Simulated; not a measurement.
**ZrPt2Cl6: what a guessed cell relaxes into**

Where does this trial cell of ZrPt2Cl6 go when cell and atoms are let free?

Method: DFT PBE, scalar-relativistic, plane waves, PAW.

1 further run of the same task is left out (it didn't finish).

### Step 1. The starting structure

The structure is tetragonal, space group I4/mmm (No. 139). Conventional cell: a = 7.428 Å, b = 7.428 Å, c = 7.637 Å, α = 90.00°, β = 90.00°, γ = 90.00°. Around Zr (site symmetry 4/mmm) lie 4 Cl at 2.17 Å. Around Pt (site symmetry -4m2) lie 8 Cl at 3.28 Å. Around Cl (site symmetry m2m) lie 1 Zr at 2.17 Å. Around Cl (site symmetry 4mm) lie 1 Cl at 2.29 Å.

Coordinates:

```cif
data_structure
_symmetry_space_group_name_H-M 'I4/mmm'
_symmetry_Int_Tables_number 139
_cell_length_a 7.4280
_cell_length_b 7.4280
_cell_length_c 7.6372
_cell_angle_alpha 90.000
_cell_angle_beta 90.000
_cell_angle_gamma 90.000
_cell_volume 421.39
loop_
_atom_site_label
_atom_site_type_symbol
_atom_site_symmetry_multiplicity
_atom_site_Wyckoff_symbol
_atom_site_fract_x
_atom_site_fract_y
_atom_site_fract_z
_atom_site_occupancy
Zr1 Zr 2 a 0.00000 0.00000 0.00000 1
Pt1 Pt 4 d 0.00000 0.50000 0.25000 1
Cl1 Cl 8 h 0.29379 0.29379 0.50000 1
Cl2 Cl 4 e 0.00000 0.00000 0.65006 1
```

The cell is invented: species swapped into a database cell of Cs2PdI6 (I4/mmm, No. 139), with Pt on the Cs sites, Zr on the Pd sites and Cl on the I sites. Its size is a rough estimate.

### Step 2. The guess as it stands, on a coarse mesh

The input, input.yaml:

```yaml
crystal:
  lattice:
    - [-3.71402147, 3.71402147, 3.81857748]
    - [3.71402147, -3.71402147, 3.81857748]
    - [3.71402147, 3.71402147, -3.81857748]
  atoms:
    - { symbol: Zr, position: [0.0, 0.0, 0.0] }
    - { symbol: Pt, position: [0.75, 0.25, 0.5] }
    - { symbol: Pt, position: [0.25, 0.75, 0.5] }
    - { symbol: Cl, position: [0.79379001, 0.79379001, 0.58758003] }
    - { symbol: Cl, position: [0.79379001, 0.20620999, 0.0] }
    - { symbol: Cl, position: [0.20620999, 0.20620999, 0.41241997] }
    - { symbol: Cl, position: [0.20620999, 0.79379001, 0.0] }
    - { symbol: Cl, position: [0.65006, 0.65006, 0.0] }
    - { symbol: Cl, position: [0.34994, 0.34994, 0.0] }
basis:
  ecutwfc: 420
kpoints:
  mp_grid: { grid: [4, 4, 4] }
hamiltonian:
  xc: pbe
scf:
  occupations: { method: gaussian, width: 0.1 }
  lower_state_search: "off"
output:
  forces: true
  stress: true
  eigenvalues: true
```

The run is started by

```bash
dft run input.yaml --threads 1 --pin off --max-ram 2560MiB --backend cpu --events-out ev --progress --plain --runs-dir out
```

Standard output, shortened:

```text
[...]
SCF converged after 10 iterations
Free energy (F): -35703.807550 eV
[...]
E sigma→0 (E₀):  -35703.764339 eV
Entropy (-TS):   -0.086422 eV (-9.602 meV/atom)
Fermi energy:    6.209904 eV
[...]
--- Forces (eV/Å), atoms counted from 1 ---
  atom   1  Zr    -0.00000000     0.00000000     0.00000000
  atom   2  Pt     0.00000000    -0.00000000    -0.00000000
  atom   3  Pt    -0.00000000    -0.00000000     0.00000000
  atom   4  Cl    -4.47254409    -4.47254409     0.00000000
  atom   5  Cl     4.47254409    -4.47254409    -0.00000000
  atom   6  Cl     4.47254409     4.47254409    -0.00000000
  atom   7  Cl    -4.47254409     4.47254409     0.00000000
  atom   8  Cl     0.00000000     0.00000000     2.92940594
[...]
--- Stress (GPa, compression-positive) ---
       19.918671       0.000000       0.000000
        0.000000      19.918671      -0.000000
        0.000000      -0.000000      -1.385712
  P = ⅓ Tr σ = 12.8172 GPa (128.172 kbar)
--- Band table (eV; the first three rows and the last of 13) ---
[...]
```

It took 2.5 s on 1 thread of AMD EPYC 9R45 (Zen 5), shared host; peak memory 0.54 GiB.

Read-out: pressure 12.8 GPa, largest force 6.33 eV/Å, gap on this mesh none (metal). A guess like this is first relaxed loosely on the coarse mesh.

### Step 3. Spin check on a coarse mesh

Changes to input.yaml since step 2:

```diff
@@ -7,4 +7,4 @@
     - { symbol: Zr, position: [0.0, 0.0, 0.0] }
-    - { symbol: Pt, position: [0.75, 0.25, 0.5] }
-    - { symbol: Pt, position: [0.25, 0.75, 0.5] }
+    - { symbol: Pt, position: [0.75, 0.25, 0.5], spin: 1.0 }
+    - { symbol: Pt, position: [0.25, 0.75, 0.5], spin: 1.0 }
     - { symbol: Cl, position: [0.79379001, 0.79379001, 0.58758003] }
@@ -28 +28,4 @@
   eigenvalues: true
+  populations: true
+magnetization:
+  spin_polarized: true
```

The run is started by

```bash
dft run input.yaml --threads 1 --pin off --max-ram 2560MiB --backend cpu --events-out ev --progress --plain --runs-dir out
```

Standard output, shortened:

```text
[...]
SCF converged after 16 iterations
Magnetization: 1.5309 μB (45.7655 up, 44.2345 down)
Absolute magnetization: 1.5629 μB (∫|ρ↑−ρ↓|, with the PAW one-centre terms)
Spin contamination: 0.0060 ħ² per cell (⟨S²⟩ above its minimum at these occupations)
[...]
Free energy (F): -35703.885748 eV
[...]
E sigma→0 (E₀):  -35703.854588 eV
Entropy (-TS):   -0.062320 eV (-6.924 meV/atom)
Fermi energy:    6.311519 eV
[...]
--- Forces (eV/Å), atoms counted from 1 ---
  atom   1  Zr    -0.00000000     0.00000000     0.00000000
  atom   2  Pt     0.00000000     0.00000000    -0.00000000
  atom   3  Pt    -0.00000000     0.00000000     0.00000000
  atom   4  Cl    -4.47627215    -4.47627215     0.00000000
  atom   5  Cl     4.47627215    -4.47627215    -0.00000000
  atom   6  Cl     4.47627215     4.47627215    -0.00000000
  atom   7  Cl    -4.47627215     4.47627215     0.00000000
  atom   8  Cl     0.00000000     0.00000000     2.97837332
[...]
--- Stress (GPa, compression-positive) ---
       20.104843       0.000000       0.000000
        0.000000      20.104843      -0.000000
        0.000000       0.000000      -1.194651
  P = ⅓ Tr σ = 13.0050 GPa (130.050 kbar)
--- Band table (eV; the first three rows and the last of 26) ---
[...]
--- Löwdin populations: 9 sites ---
  site symbol       q [e]    m [muB]
     0     Zr     11.3176    -0.0029
     1     Pt     17.6365     0.6729
     2     Pt     17.6365     0.6729
     3     Cl      7.1451     0.0434
     4     Cl      7.1451     0.0434
     5     Cl      7.1451     0.0434
     6     Cl      7.1451     0.0434
     7     Cl      7.2470     0.0086
     8     Cl      7.2470     0.0086
  spilling = 0.003721 (of n_electrons = 90.000000)
```

Wall time 8.2 s (1 thread of AMD EPYC 9R45 (Zen 5), shared host); peak memory 0.67 GiB.

Site by site:

| atom | moment in the atom's sphere (μB) | Löwdin electrons |
| --- | --- | --- |
| Zr1 | 0.00 | 11.32 |
| Pt2 | 0.66 | 17.64 |
| Pt3 | 0.66 | 17.64 |
| Cl4 | 0.03 | 7.15 |
| Cl5 | 0.03 | 7.15 |
| Cl6 | 0.03 | 7.15 |
| Cl7 | 0.03 | 7.15 |
| Cl8 | 0.01 | 7.25 |
| Cl9 | 0.01 | 7.25 |

The Löwdin counts miss 0.34 of the 90 electrons, which the atomic orbitals do not span, so they are no charges.

The same cell is solved with trial moments on Pt. The largest site moment that stays is 0.66 μB and the cell's total 1.53 μB. The workflow keeps spin only above 0.25 μB on a site, so spin is kept from here on.

### Step 4. A loose first relaxation

Changes to input.yaml since step 3:

```diff
@@ -31 +31,6 @@
   spin_polarized: true
+relax:
+  adjacent_minimum: "off"
+  f_tol: 0.04
+  max_steps: 70
+  cell: { stress_tol: 0.4 }
```

The run is started by

```bash
dft run input.yaml --threads 1 --pin off --max-ram 2560MiB --backend cpu --events-out ev --progress --plain --runs-dir out
```

Standard output:

```text
Warning: RAYON_NUM_THREADS=1 ignored (pool sized by the plan → 1); use --threads N
Engine: dft, x86_64-unknown-linux-gnu
Pseudopotentials: kind: paw
Pseudopotential: Zr, paw, valence charge 12, recommended cutoff 420 eV (normal), Zr.paw
Pseudopotential: Pt, paw, valence charge 18, recommended cutoff 420 eV (normal), Pt.paw
Pseudopotential: Cl, paw, valence charge 7, recommended cutoff 420 eV (normal), Cl.paw
Functional definition: PBE
  parameter kappa = 0.804
  parameter beta = 0.06672455060314922
  exchange = pbe_x(kappa = kappa, mu = beta*pi^2/3)
  correlation = pbe_c(beta = beta)
Crystal: 9 atoms, lattice volume = 210.693 Å³
Basis set: ecut = 420 eV, 4133 PW (Γ), exchange–correlation on 90×90×90 points (8 copies of the dense FFT grid, shifted against one another)
Bands: 56, of which v1, the nominal top of the filled ones, is band 45 counted from 1 (44 counted from 0)
Symmetry: 16 space group operations
Space group: I4/mmm (ITA 139), of the structure as read, at distance tolerance 6.0e-5 Å
Magnetic group: BNS 139.531 (UNI 1191), of the structure as read, at distance tolerance 6.0e-5 Å
k-points: 13 of 64
Non-local potential: Zr, projectors of the file, l = 0: 3, l = 1: 2, l = 2: 2, l = 3: 2
Non-local potential: Pt, projectors of the file, l = 0: 3, l = 1: 2, l = 2: 2, l = 3: 1
Non-local potential: Cl, projectors of the file, l = 0: 2, l = 1: 2, l = 2: 2
PAW form: soft (Blöchl's): semilocal exchange-correlation on the pseudo side does not see the compensation charge
PAW one-centre angular grid: Zr, 590 points (default); XC on 64 Gauss nodes
PAW one-centre angular grid: Pt, 590 points (default); XC on 64 Gauss nodes
PAW one-centre angular grid: Cl, 110 points (default); XC on 64 Gauss nodes
Initial density: superposition of atomic densities (chi_scale 0.1, normalization cell, long waves kept (reshape's long-wave potential 0.03 eV rms))
Starting moments: Σ|m| = 2 μB on 2 of 9 sites
Initial wavefunctions: pseudopotential atomic-orbital guess
Functional: x = pbe(κ = 0.804, μ = 0.2195149727645171), c = pbe(β = 0.06672455060314922)
SCF iter   1: F=—  HF=-35712.594737 eV  |F-HF|=—  |Δ(HF+E_count)|=         —  Δρ=6.52e-2 (↑4.30e-2 ↓6.52e-2)  dr2=6.17e1  dr2_m=9.33e-1  M=0.263 μB ∫|m|=0.272 μB  β_m=0.30  ethr=3.10e-3  ⟨swp⟩=6.7  Hψ=5655  notcnv=0  defer=1
preconditioner: auto → Kerker (q_TF=auto, 2.368 Å⁻¹)  [metal: Δε(μ)=0.043 eV  Ē_g=7.947 eV  σ=0.100 eV  W_gap=0.23  n_scr=50 (ndim 8)  ℏωp=20.8 eV  f_vac=0.000  D(μ)=10.08/eV (n_scr^D=86)]
spin=Collinear: Kerker preconditioning applied to the charge; magnetization (m = ρ↑ − ρ↓) channel mixes plain (no charge-response kernel on spin).
SCF iter   2: F=—  HF=-35705.805554 eV  |F-HF|=—  |Δ(HF+E_count)|=    6.79e0  Δρ=2.18e-2 (↑2.05e-2 ↓2.18e-2)  dr2=9.63e0  dr2_m=9.65e-2  M=1.491 μB ∫|m|=1.501 μB  β_m=0.30  ethr=3.10e-3  ⟨swp⟩=3.0  Hψ=2863  notcnv=0  defer=116
SCF iter   3: F=—  HF=-35704.439835 eV  |F-HF|=—  |Δ(HF+E_count)|=    1.37e0  Δρ=1.19e-2 (↑1.19e-2 ↓1.18e-2)  dr2=2.78e0  dr2_m=4.96e-2  M=1.524 μB ∫|m|=1.535 μB  β_m=1.00  ethr=3.10e-3  ⟨swp⟩=2.9  Hψ=2455  notcnv=0  defer=116
SCF iter   4: F=—  HF=-35703.925416 eV  |F-HF|=—  |Δ(HF+E_count)|=   5.14e-1  Δρ=4.75e-3 (↑4.30e-3 ↓4.75e-3)  dr2=2.72e-1  dr2_m=2.81e-3  M=1.531 μB ∫|m|=1.561 μB  β_m=1.00  ethr=3.09e-3  ⟨swp⟩=2.3  Hψ=2192  notcnv=0  defer=116
SCF iter   5: F=—  HF=-35703.884469 eV  |F-HF|=—  |Δ(HF+E_count)|=   4.09e-2  Δρ=2.47e-3 (↑2.41e-3 ↓2.47e-3)  dr2=5.52e-2  dr2_m=4.09e-4  M=1.530 μB ∫|m|=1.560 μB  β_m=0.30  ethr=3.02e-4  ⟨swp⟩=2.2  Hψ=2244  notcnv=0  defer=112
SCF iter   6: F=—  HF=-35703.882210 eV  |F-HF|=—  |Δ(HF+E_count)|=   2.26e-3  Δρ=1.65e-3 (↑1.21e-3 ↓1.65e-3)  dr2=2.46e-2  dr2_m=4.41e-4  M=1.529 μB ∫|m|=1.556 μB  β_m=0.30  ethr=6.13e-5  ⟨swp⟩=2.1  Hψ=2666  notcnv=0  defer=110
SCF iter   7: F=—  HF=-35703.884365 eV  |F-HF|=—  |Δ(HF+E_count)|=   2.16e-3  Δρ=7.48e-4 (↑7.48e-4 ↓5.93e-4)  dr2=4.97e-3  dr2_m=1.13e-4  M=1.531 μB ∫|m|=1.563 μB  β_m=1.00  ethr=2.73e-5  ⟨swp⟩=2.8  Hψ=2381  notcnv=0  defer=110
SCF iter   8: F=—  HF=-35703.884543 eV  |F-HF|=—  |Δ(HF+E_count)|=   1.78e-4  Δρ=4.71e-4 (↑4.71e-4 ↓4.13e-4)  dr2=1.61e-3  dr2_m=3.40e-5  M=1.531 μB ∫|m|=1.563 μB  β_m=0.30  ethr=5.52e-6  ⟨swp⟩=2.0  Hψ=1618  notcnv=0  defer=110
SCF iter   9: F=—  HF=-35703.885254 eV  |F-HF|=—  |Δ(HF+E_count)|=   7.11e-4  Δρ=2.62e-4 (↑2.11e-4 ↓2.62e-4)  dr2=2.86e-4  dr2_m=3.93e-5  M=1.531 μB ∫|m|=1.562 μB  β_m=0.30  ethr=1.78e-6  ⟨swp⟩=2.0  Hψ=2032  notcnv=0  defer=110
Mixer restart at iter 9: flushing history
spin-set hold released at iteration 9 (site moments contracting): the magnetisation degrees of freedom join the quasi-Newton model from the next iteration; the mixer history was flushed
SCF iter  10: F=—  HF=-35703.885334 eV  |F-HF|=—  |Δ(HF+E_count)|=   8.04e-5  Δρ=2.08e-4 (↑1.61e-4 ↓2.08e-4)  dr2=1.75e-4  dr2_m=2.74e-5  M=1.531 μB ∫|m|=1.562 μB  β_m=0.65  ethr=3.18e-7  ⟨swp⟩=1.0  Hψ=1344  notcnv=0  defer=110
SCF iter  11: F=—  HF=-35703.885486 eV  |F-HF|=—  |Δ(HF+E_count)|=   1.52e-4  Δρ=6.64e-5 (↑4.26e-5 ↓6.64e-5)  dr2=2.54e-5  dr2_m=2.68e-6  M=1.531 μB ∫|m|=1.562 μB  β_m=0.82  ethr=1.95e-7  ⟨swp⟩=2.0  Hψ=2207  notcnv=0  defer=110
SCF iter  12: F=—  HF=-35703.885746 eV  |F-HF|=—  |Δ(HF+E_count)|=   2.60e-4  Δρ=2.16e-5 (↑1.84e-5 ↓2.16e-5)  dr2=5.34e-6  dr2_m=1.67e-7  M=1.531 μB ∫|m|=1.563 μB  β_m=0.90  ethr=2.83e-8  ⟨swp⟩=2.1  Hψ=2173  notcnv=0  defer=110
SCF iter  13: F=—  HF=-35703.885748 eV  |F-HF|=—  |Δ(HF+E_count)|=   1.57e-6  Δρ=1.28e-5 (↑6.37e-6 ↓1.28e-5)  dr2=8.59e-7  dr2_m=7.43e-8  M=1.531 μB ∫|m|=1.563 μB  β_m=0.95  ethr=5.94e-9  ⟨swp⟩=2.0  Hψ=2192  notcnv=0  defer=110
SCF iter  14: F=—  HF=-35703.885748 eV  |F-HF|=—  |Δ(HF+E_count)|=   9.56e-8  Δρ=6.94e-6 (↑1.98e-6 ↓6.94e-6)  dr2=1.00e-7  dr2_m=2.18e-8  M=1.531 μB ∫|m|=1.563 μB  β_m=0.98  ethr=9.55e-10  ⟨swp⟩=2.0  Hψ=1994  notcnv=0  defer=110
iter 15 did not close the SCF: its close was put off for a magnetic moment that had not settled (scf_convergence_deferred on its scf_iter line)
SCF iter  15: F=-35703.885748 eV  HF=-35703.885748 eV  |F-HF|=1.18e-9  |Δ(HF+E_count)|=   2.88e-8  Δρ=3.70e-6 (↑5.19e-7 ↓3.70e-6)  dr2=1.31e-8  dr2_m=6.66e-9  M=1.531 μB ∫|m|=1.563 μB  β_m=0.99  ethr=1.11e-10  ⟨swp⟩=10.5  Hψ=5648  notcnv=0
SCF iter  16: F=-35703.885748 eV  HF=-35703.885748 eV  |F-HF|=5.97e-10  |Δ(HF+E_count)|=   6.03e-9  Δρ=1.34e-6 (↑3.36e-7 ↓1.34e-6)  dr2=2.04e-9  dr2_m=9.58e-10  M=1.531 μB ∫|m|=1.563 μB  ethr=1.45e-11  ⟨swp⟩=1.1  Hψ=4059  notcnv=0
SCF 1 converged in 16 iterations: F = -35703.885748 eV  dr2 = 2.04e-9
relax step   1: F+E_penalty+E_count = -35703.88574788 eV  Δ(F+E_penalty+E_count) = +0.000e0 eV  max|allowed force component| = 4.476e0 eV/Å  Δτ_max = 0.0000 Å  P = +13.005 GPa  Ω = 210.693 Å³  (16 SCF iters, dr2 threshold 1.00e-7 eV, accepted)
[... from here on, the SCF cycles and remarks between the steps are left out ...]
relax step   2: F+E_penalty+E_count = -35707.41858107 eV  Δ(F+E_penalty+E_count) = -3.533e0 eV  max|allowed force component| = 2.934e0 eV/Å  Δτ_max = 0.1949 Å  P = +0.948 GPa  Ω = 216.047 Å³  energy of the carried Pulay correction = -6.884e-4 eV  (13 SCF iters, dr2 threshold 9.00e-7 eV, accepted)
relax step   3: F+E_penalty+E_count = -35708.23329403 eV  Δ(F+E_penalty+E_count) = -8.147e-1 eV  max|allowed force component| = 1.003e0 eV/Å  Δτ_max = 0.1559 Å  P = +0.239 GPa  Ω = 219.623 Å³  energy of the carried Pulay correction = -1.139e-3 eV  (11 SCF iters, dr2 threshold 9.00e-7 eV, accepted)
relax step   4: F+E_penalty+E_count = -35708.39775338 eV  Δ(F+E_penalty+E_count) = -1.645e-1 eV  max|allowed force component| = 1.584e-1 eV/Å  Δτ_max = 0.0808 Å  P = -0.104 GPa  Ω = 216.001 Å³  energy of the carried Pulay correction = -6.826e-4 eV  (8 SCF iters, dr2 threshold 9.00e-7 eV, accepted)
relax step   5: F+E_penalty+E_count = -35708.43817035 eV  Δ(F+E_penalty+E_count) = -4.042e-2 eV  max|allowed force component| = 1.301e-1 eV/Å  Δτ_max = 0.0333 Å  P = -0.182 GPa  Ω = 216.046 Å³  energy of the carried Pulay correction = -6.883e-4 eV  (7 SCF iters, dr2 threshold 9.00e-7 eV, accepted)
relax step   6: F+E_penalty+E_count = -35708.44679670 eV  Δ(F+E_penalty+E_count) = -8.626e-3 eV  max|allowed force component| = 2.546e-2 eV/Å  Δτ_max = 0.0228 Å  P = -0.001 GPa  Ω = 215.776 Å³  energy of the carried Pulay correction = -6.540e-4 eV  (6 SCF iters, dr2 threshold 9.00e-7 eV, accepted)
relax step   7: F+E_penalty+E_count = -35708.44734475 eV  Δ(F+E_penalty+E_count) = -5.481e-4 eV  max|allowed force component| = 2.564e-2 eV/Å  Δτ_max = 0.0000 Å  P = -0.005 GPa  Ω = 215.776 Å³  stress off target by 1.11e-1 GPa  SCF on the basis re-selected at this cell (its energy is not comparable with the rows above)  (5 SCF iters)
basis re-selected at this cell: Δ(F+E_penalty+E_count) = -5.481e-4 eV, ΔP = -0.004 GPa vs the last step (what re-selecting the basis moved, of the pressure what is left beyond the Pulay correction that the steps carried, after the strain that the cell walked since its last selection, with what the two solves' SCF thresholds leave and, on support functions, any second-order correction that the steps lacked; it is no measure of the basis error at this ecutwfc). This SCF's stress stands 1.11e-1 GPa from its target on what of the cell is left free (relax.cell.stress_tol is 4.00e-1 GPa) and its largest allowed force component is 2.56e-2 eV/Å (relax.f_tol is 4.00e-2 eV/Å): within both
SCF converged after 5 iterations
Magnetization: 2.0309 μB (46.0154 up, 43.9846 down)
Absolute magnetization: 2.0673 μB (∫|ρ↑−ρ↓|, with the PAW one-centre terms)
Spin contamination: 0.0052 ħ² per cell (⟨S²⟩ above its minimum at these occupations)
Per-site moments (μB) at R_I (Å): [(-0.001770796177098059, 0.9692595296818298), (0.8359794577305804, 1.3514333970940162), (0.8359794577305805, 1.3514333970940162), (0.06928711103743924, 1.0330629602804755), (0.06928711103743895, 1.033062960280476), (0.06928711103743891, 1.0330629602804755), (0.06928711103743918, 1.033062960280476), (0.007182304177201119, 0.9692595296818298), (0.0071823041772009965, 0.9692595296818298)]
Free energy (F): -35708.447345 eV
Harris-Foulkes:  -35708.447345 eV  (|F-HF|=3.35e-10)
Internal energy: -35708.395117 eV  (E = F + TS)
E sigma→0 (E₀):  -35708.421231 eV
Entropy (-TS):   -0.052228 eV (-5.803 meV/atom)
Fermi energy:    5.886490 eV
--- Per-component energies (eV) ---
  E_band       = -1003.068658
  E_kinetic    = 2569.500793
  E_local      = -7425.785317  (includes V_loc(G=0)·N_el)
  E_nonlocal   = 659.042722
  E_hartree    = 2671.839949
  E_xc         = -1316.469668
  E_vxc        = -1512.624923  (∫ρ·V_xc dr)
  E_paw        = -25818.137888  (= ΣΔE_a)
  E_vpaw       = -636.883341  (= ΣTr[D̂ρ^β])
  E_aug_tail   = 0.000980  (compensation charges beyond the density's cutoff)
  E_ewald      = -7048.386688
  E_smearing   = -0.052228  (= −TS)
  E_closure    = -0.000000  (closes the sum)
  Σ components = -35708.447345   (vs F -35708.447345, Δ=0.00e0)
--- Forces (eV/Å), atoms counted from 1 ---
  atom   1  Zr    -0.00000000     0.00000000     0.00000000
  atom   2  Pt     0.00000000     0.00000000     0.00000000
  atom   3  Pt     0.00000000    -0.00000000     0.00000000
  atom   4  Cl     0.00423891     0.00423891     0.00000000
  atom   5  Cl    -0.00423891     0.00423891    -0.00000000
  atom   6  Cl    -0.00423891    -0.00423891     0.00000000
  atom   7  Cl     0.00423891    -0.00423891    -0.00000000
  atom   8  Cl     0.00000000    -0.00000000     0.02563543
  atom   9  Cl     0.00000000     0.00000000    -0.02563543
  max |Σ_I F_I| component: 1.39e-17 eV/Å
--- Stress (GPa, compression-positive) ---
       -0.063423       0.000000       0.000000
        0.000000      -0.063423       0.000000
        0.000000       0.000000       0.111377
  P = ⅓ Tr σ = -0.0052 GPa (-0.052 kbar)
--- Band table (eV; the first three rows and the last of 26) ---
  k-point 0 ↑: bands = ["-90.5754", "-90.5754", "-44.9597", "-44.9597", "-44.9596", "-44.9596", "-44.8875", "-44.8846", "-43.0925", "-21.1808", "-21.1808", "-21.1455", "-9.1567", "-8.5966", "-8.4434", "-8.4434", "-7.9832", "-7.5673", "1.0640", "1.8244", "1.8244", "1.9354", "1.9471", "1.9471", "2.4493", "2.7464", "3.3209", "3.4397", "3.4397", "4.0697", "4.0971", "4.4621", "4.7135", "4.7459", "4.7556", "4.7556", "4.8691", "4.8691", "4.9177", "5.0072", "5.0845", "5.0845", "5.1005", "5.1005", "5.1347", "5.1801", "5.5440", "6.4348", "8.2576", "8.6801", "8.6801", "11.0323", "11.8338", "12.8234", "13.9128", "13.9128"]
[... 3 lines left out ...]
--- Relaxed structure (6 steps of the walk, 6 accepted, 1 SCFs on fresh bases) ---
  F+E_penalty+E_count = -35708.44734475 eV   max|allowed force component| = 2.564e-2 eV/Å   (the final SCF, on the basis selected at the relaxed cell)
  cell:  # Å, volume = 215.7764 Å³
    - [-3.722664612272323, 3.722664612272323, 3.8925670885753747]
    - [3.722664612272323, -3.722664612272323, 3.8925670885753747]
    - [3.722664612272323, 3.722664612272323, -3.8925670885753747]
  atoms:
    - { symbol: Zr, position: [-3.273844178670124e-19, -1.2874813120825382e-18, -9.081997647984706e-19] }
    - { symbol: Pt, position: [0.7499999999999999, 0.25, 0.49999999999999994] }
    - { symbol: Pt, position: [0.25, 0.7499999999999999, 0.49999999999999994] }
    - { symbol: Cl, position: [0.762149574194519, 0.762149574194519, 0.5242991483890381] }
    - { symbol: Cl, position: [0.762149574194519, 0.23785042580548088, 0.0] }
    - { symbol: Cl, position: [0.2378504258054809, 0.2378504258054809, 0.47570085161096176] }
    - { symbol: Cl, position: [0.23785042580548088, 0.762149574194519, 0.0] }
    - { symbol: Cl, position: [0.6981786031572399, 0.6981786031572399, -9.08199764798469e-19] }
    - { symbol: Cl, position: [0.30182139684276005, 0.30182139684276005, -9.081997647984688e-19] }
--- Löwdin populations: 9 sites ---
  site symbol       q [e]    m [muB]
     0     Zr     10.9937    -0.0065
     1     Pt     17.5437     0.8435
     2     Pt     17.5437     0.8435
     3     Cl      7.2693     0.0830
     4     Cl      7.2693     0.0830
     5     Cl      7.2693     0.0830
     6     Cl      7.2693     0.0830
     7     Cl      7.2725     0.0096
     8     Cl      7.2725     0.0096
  spilling = 0.003297 (of n_electrons = 90.000000)
```

It took 43 s on 1 thread of AMD EPYC 9R45 (Zen 5), shared host; peak memory 0.7 GiB.

Step by step:

```csv
step,energy from step 1 (eV/cell),largest force component (eV/Å),pressure (GPa),volume (Å³)
1,0.0000,4.4763,13.01,210.69
2,-3.5328,2.9338,0.95,216.05
3,-4.3475,1.0026,0.24,219.62
4,-4.5120,0.1584,-0.10,216.00
5,-4.5524,0.1301,-0.18,216.05
6,-4.5610,0.0255,0.00,215.78
7,-4.5616,0.0256,-0.01,215.78
```

Step 1 is the start. Step 7 repeats the geometry before it on a plane-wave basis chosen anew for that cell, so its energy need not be comparable with the rows above.

Lengths and angles in the start's conventional setting:

|  | before | after | change |
| --- | --- | --- | --- |
| a (Å) | 7.428 | 7.445 | +0.2 % |
| b (Å) | 7.428 | 7.445 | +0.2 % |
| c (Å) | 7.637 | 7.785 | +1.9 % |
| volume (Å³/atom) | 23.41 | 23.98 | +2.4 % |
| shortest distance (Å) | 2.166 | 2.350 | +8.5 % |
| space group (0.01 Å) | I4/mmm | I4/mmm | same |

Forces and stress were held to the start's 16 operations: a distortion of lower symmetry was not tested.

By site:

| atom | moment in the atom's sphere (μB) | Löwdin electrons |
| --- | --- | --- |
| Zr1 | 0.00 | 10.99 |
| Pt2 | 0.84 | 17.54 |
| Pt3 | 0.84 | 17.54 |
| Cl4 | 0.07 | 7.27 |
| Cl5 | 0.07 | 7.27 |
| Cl6 | 0.07 | 7.27 |
| Cl7 | 0.07 | 7.27 |
| Cl8 | 0.01 | 7.27 |
| Cl9 | 0.01 | 7.27 |

The Löwdin counts miss 0.30 of the 90 electrons, which the atomic orbitals do not span, so they are no charges.

[end of part 1 of 2]
